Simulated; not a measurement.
This script for a ladder of methods at one geometry of C2H5OSe (charge -1), SMILES COC[Se-] with the program, Python API holds a mistake.

`methods_c2h5ose.py`
```python
"""C2H5OSe(-) at several levels of theory."""

from pathlib import Path

import dft as az
import numpy as np

c2h5ose = (
    az.Crystal.molecule()
    .atom("C", [-1.1634, -0.044, -0.2379])
    .atom("O", [-0.0763, -0.8688, 0.1193])
    .atom("C", [1.1237, -0.1238, 0.0969])
    .atom("Se", [1.414, 0.7466, 1.817])
    .atom("H", [-1.2383, 0.8463, 0.4253])
    .atom("H", [-2.1009, -0.6261, -0.1248])
    .atom("H", [-1.0887, 0.2703, -1.3023])
    .atom("H", [1.966, -0.827, -0.0668])
    .atom("H", [1.1639, 0.6265, -0.7267])
)

model = c2h5ose.calculation().basis("def2-SVP").charge(-1)

print("functional    E (Ha)        dipole (D)   HOMO (eV)  LUMO (eV)")
for name in ["blyp", "b3lyp", "r2scan", "lc_wpbe", "r2scan0", "cam_b3lyp"]:
    r = model.functional(name).forces().orbitals().run(runs_dir="runs").report
    lines = Path(r["orbitals_path"]).read_text().splitlines()
    field_of = lambda key: [line.split("=")[1].strip() for line in lines if line.startswith(key)]
    orbitals = [(27.211386 * float(e), s, float(n)) for e, s, n in zip(field_of("Ene="), field_of("Spin="), field_of("Occup="))]
    homo = max(e for e, _, n in orbitals if n > 0.5)
    lumo = min(e for e, _, n in orbitals if n < 0.5)
    dipole = 4.803205 * np.linalg.norm(r["charge_distribution"]["dipole_moment_e_ang"])
    print(f"{name:10s} {r['free_energy_ev'] / 27.211386246:14.6f} {dipole:9.3f} {homo:11.3f} {lumo:10.3f}")
```

```console
$ python methods_c2h5ose.py
Traceback (most recent call last):
  File "methods_c2h5ose.py", line 21, in <module>
    model = c2h5ose.calculation().basis("def2-SVP").charge(-1)
            ~~~~~~~~~~~~~~~~~~~~~~~~~~~^^^^^^^^^^^^
  ...
dft.errors.InputError: .basis: cutoff (an energy: a number in eV, or e.g. 30 * az.Ry) is a number, got 'def2-SVP'
```
(Library frames cut from the traceback.)

Why does it end like this?

The fault: the basis name must go under gaussian=. The correction:

```diff
--- before
+++ after
@@ -20,3 +20,3 @@
 
-model = c2h5ose.calculation().basis("def2-SVP").charge(-1)
+model = c2h5ose.calculation().basis(gaussian="def2-SVP").charge(-1)
```

After the fix:

```console
$ python methods_c2h5ose.py
functional    E (Ha)        dipole (D)   HOMO (eV)  LUMO (eV)
blyp         -2555.550894     3.063       2.360      5.209
b3lyp        -2555.621107     3.301       1.265      5.697
r2scan       -2555.491762     3.465       1.834      5.787
lc_wpbe      -2555.168673     3.696      -1.698      8.221
r2scan0      -2555.465374     3.589       0.778      6.411
cam_b3lyp    -2555.634623     3.430      -0.240      6.902
```

Notes:
- Total energies depend on the basis set; only differences at equal settings carry meaning.
- The geometry is a force-field or estimated start, not a minimum of this method, and the basis set is short of its limit. A lower total doesn't mark the better method: functionals have no common bound, and MP2 and coupled cluster aren't variational.
- An ion's dipole depends on the origin; the program takes it about the centre of nuclear charge.
- b3lyp holds the VWN-RPA fit, as in Gaussian; the form of ORCA and Turbomole is b3lyp5.
- Levels such as HOMO and LUMO are orbital energies: with these approximate functionals they aren't the ionisation energy and electron affinity, and their gap isn't the fundamental gap.
- Anions want diffuse functions, which this basis lacks.
- Hardware and time: 30 s on 1 thread of Arm Neoverse V1, on a shared host, peak memory 0.3 GiB.
